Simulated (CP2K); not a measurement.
**PM6 run of CH4F2NSi (SMILES [CH2][Si](N)(F)F)**

What is the vertical ionisation energy of CH4F2NSi at PM6? 

The calculation is run with CP2K 2026.2.

6 further runs of the same task are left out: 2 that didn't finish, 4 set aside as unsound or not needed.

### Step 1. Starting point

The species is CH4F2NSi (9 atoms), meant as a doublet with charge 0. As SMILES, `[CH2][Si](N)(F)F`. Geometry: relaxed at PBE0-D4/def2-TZVP. This is one conformer, not always the lowest.

Bond lengths: C1–Si2 1.823 Å, Si2–N3 1.688 Å, Si2–F4 1.594 Å, Si2–F5 1.591 Å, C1–H6 1.085 Å, C1–H7 1.085 Å, N3–H8 1.006 Å, N3–H9 1.007 Å. Some angles: C1–Si2–N3 112.1°, C1–Si2–F4 106.9°, C1–Si2–F5 113.0°, N3–Si2–F4 114.7°, N3–Si2–F5 105.8°, F4–Si2–F5 104.2°, Si2–C1–H6 122.3°, Si2–C1–H7 122.4°, Si2–N3–H8 121.8°, Si2–N3–H9 121.2°.

### Step 2. A single-point energy at PM6

Input file mol.inp:

```
&GLOBAL
 PROJECT mol
 RUN_TYPE ENERGY
 PRINT_LEVEL MEDIUM
&END GLOBAL

&FORCE_EVAL
 METHOD Quickstep
 &DFT
  MULTIPLICITY 2
  LSD T
  &QS
   METHOD PM6
   EPS_DEFAULT 1.0E-10
   &SE
    &COULOMB
     CUTOFF [angstrom] 50
     RC_RANGE [angstrom] 0
    &END COULOMB
    &EXCHANGE
     CUTOFF [angstrom] 50
     RC_RANGE [angstrom] 0
    &END EXCHANGE
   &END SE
  &END QS
  &POISSON
   PERIODIC NONE
   POISSON_SOLVER ANALYTIC
  &END POISSON
  &SCF
   SCF_GUESS ATOMIC
   EPS_SCF 1.0E-06
   MAX_SCF 150
   ADDED_MOS 2
   &DIAGONALIZATION
    ALGORITHM STANDARD
   &END DIAGONALIZATION
   &MIXING
    METHOD DIRECT_P_MIXING
    ALPHA 0.4
   &END MIXING
  &END SCF
  &PRINT
   &MOMENTS
    PERIODIC F
    REFERENCE COM
    MAX_MOMENT 1
   &END MOMENTS
   &MO ON
    ENERGIES T
    OCCUPATION_NUMBERS T
    NDIGITS 6
    &EACH
     QS_SCF 0
    &END EACH
    ADD_LAST NUMERIC
   &END MO
   &HIRSHFELD OFF
   &END HIRSHFELD
  &END PRINT
 &END DFT
 &SUBSYS
  &CELL
   ABC 19.2 19.2 19.3
   PERIODIC NONE
  &END CELL
  &COORD
   C     -0.763100     1.160900    -0.667300
   Si     0.513100    -0.062600    -0.222300
   N      0.040900    -1.027100     1.079700
   F      0.867500    -0.865400    -1.552600
   F      1.891100     0.605000     0.209000
   H     -1.341000     1.694200     0.079700
   H     -0.975600     1.430100    -1.696400
   H     -0.863600    -1.465700     1.112900
   H      0.719500    -1.515700     1.640200
  &END COORD
  &TOPOLOGY
   &CENTER_COORDINATES
   &END CENTER_COORDINATES
  &END TOPOLOGY
 &END SUBSYS
&END FORCE_EVAL
```

Command:

```console
$ OMP_NUM_THREADS=1 cp2k.psmp -i mol.inp > mol.out 2>&1
```

What it wrote:

```text
CP2K| version string:                                       CP2K version 2026.2
[...]
 GLOBAL| Method name                                                        CP2K
[...]
 GLOBAL| Run type                                                         ENERGY
[...]
                             - Atoms:                                          9
[...]
                             - Spherical basis functions:                     29
[...]
 Number of electrons:                                                         16
[...]
     1 P_Mix/Diag. 0.40E+00    0.0     0.37388731       -44.2674195363 -4.43E+01
[...]
    16 DIIS/Diag.  0.73E-07    0.0     0.00000027       -50.5468522903 -3.91E-12
  *** SCF run converged in    16 steps ***
  Core-core repulsion energy [eV]:                           2105.72996198022975
  Core Hamiltonian energy [eV]:                             -2298.46339827949623
  Two-electron integral energy [eV]:                        -2365.43272822596600
  Electronic energy [eV]:                                   -3481.17976239247946
  Total energy [eV]:                                        -1375.44980041224972
  Atomic reference energy [eV]:                              1367.57088271191378
  Heat of formation [kcal/mol]:                              -181.69217288762678
[...]
 SE_DIPOLE| Moment [Debye]          2.30451485       1.07865461      -1.54955136
 SE_DIPOLE| Derivative [a.u.]       0.00000000       0.00000000       0.00000000
 ENERGY| Total FORCE_EVAL ( QS ) energy [hartree]            -50.546852290308991
[...]
```

It took 0.32 s on 1 thread of Arm Neoverse V1, shared host.

### Step 3. The singlet cation

Input file job.inp:

```
&FORCE_EVAL
  METHOD QUICKSTEP
  &DFT
    CHARGE 1
    MULTIPLICITY 1
    &QS
      METHOD PM6
      EPS_DEFAULT 1.0E-10
      &SE
        &COULOMB
          CUTOFF [angstrom] 50
          RC_RANGE [angstrom] 0
        &END COULOMB
        &EXCHANGE
          CUTOFF [angstrom] 50
          RC_RANGE [angstrom] 0
        &END EXCHANGE
      &END SE
    &END QS
    &POISSON
      PERIODIC NONE
      POISSON_SOLVER ANALYTIC
    &END POISSON
    &SCF
      SCF_GUESS ATOMIC
      EPS_SCF 1.0E-06
      MAX_SCF 150
      ADDED_MOS 2
      &DIAGONALIZATION
        ALGORITHM STANDARD
      &END DIAGONALIZATION
      &MIXING
        METHOD DIRECT_P_MIXING
        ALPHA 0.4
      &END MIXING
    &END SCF
    &PRINT
      &MOMENTS
        PERIODIC F
        REFERENCE COM
        MAX_MOMENT 1
      &END MOMENTS
      &MO ON
        ENERGIES T
        OCCUPATION_NUMBERS T
        NDIGITS 6
        &EACH
          QS_SCF 0
        &END EACH
        ADD_LAST NUMERIC
      &END MO
      &HIRSHFELD OFF
      &END HIRSHFELD
    &END PRINT
  &END DFT
  # structure
  &SUBSYS
    # box in angstrom
    &CELL
      ABC [angstrom] 19.2 19.2 19.3
      PERIODIC NONE
    &END CELL
    &COORD
      C     -0.763100     1.160900    -0.667300
      Si     0.513100    -0.062600    -0.222300
      N      0.040900    -1.027100     1.079700
      F      0.867500    -0.865400    -1.552600
      F      1.891100     0.605000     0.209000
      H     -1.341000     1.694200     0.079700
      H     -0.975600     1.430100    -1.696400
      H     -0.863600    -1.465700     1.112900
      H      0.719500    -1.515700     1.640200
    &END COORD
    &TOPOLOGY
      &CENTER_COORDINATES
      &END CENTER_COORDINATES
    &END TOPOLOGY
  &END SUBSYS
&END FORCE_EVAL

&GLOBAL
  PROJECT job
  RUN_TYPE ENERGY
  PRINT_LEVEL MEDIUM
&END GLOBAL
```

Command:

```console
$ OMP_NUM_THREADS=1 cp2k.psmp job.inp > job.out
```

What it wrote:

```text
CP2K| version string:                                       CP2K version 2026.2
[...]
 GLOBAL| Method name                                                        CP2K
[...]
 GLOBAL| Run type                                                         ENERGY
[...]
                             - Atoms:                                          9
[...]
                             - Spherical basis functions:                     29
[...]
 Number of electrons:                                                         30
[...]
     1 P_Mix/Diag. 0.40E+00    0.0     0.73169750       -43.7994336112 -4.38E+01
[...]
    21 DIIS/Diag.  0.11E-06    0.0     0.00000055       -50.1980699577 -2.69E-12
  *** SCF run converged in    21 steps ***
  Core-core repulsion energy [eV]:                           2105.72996198022975
  Core Hamiltonian energy [eV]:                             -2262.06593204246110
  Two-electron integral energy [eV]:                        -2419.24596082842299
  Electronic energy [eV]:                                   -3471.68891245667237
  Total energy [eV]:                                        -1365.95895047644285
  Atomic reference energy [eV]:                              1367.57088271191378
  Heat of formation [kcal/mol]:                                37.17204336299427
[...]
 SE_DIPOLE| Moment [Debye]          7.21444369      -3.24596929      -0.26264224
 SE_DIPOLE| Derivative [a.u.]       0.00000000       0.00000000       0.00000000
 ENERGY| Total FORCE_EVAL ( QS ) energy [hartree]            -50.198069957670654
[...]
```

Wall time 0.26 s (1 thread of Arm Neoverse V1, shared host).

### Step 4. What came out

At PM6:

| quantity | value |
| --- | --- |
| doublet CH4F2NSi: total energy | -50.54685 Eh |
| doublet CH4F2NSi: dipole moment | 2.98 D |
| doublet CH4F2NSi: HOMO energy (highest over α and β) | -10.01 eV |
| doublet CH4F2NSi: LUMO energy (lowest over α and β) | -0.61 eV |
| doublet CH4F2NSi: heat of formation | -181.7 kcal/mol |
| singlet cation: total energy | -50.19807 Eh |
| singlet cation: HOMO energy | -15.30 eV |
| singlet cation: LUMO energy | -8.99 eV |
| singlet cation: HOMO–LUMO gap | 6.31 eV |
| singlet cation: heat of formation | 37.2 kcal/mol |
| vertical ionisation energy (to the singlet cation) | 9.491 eV |

**Reading.** The vertical ionisation energy comes to 9.49 eV (916 kJ/mol). Only the singlet of the ionised species was computed; a triplet could lie lower.
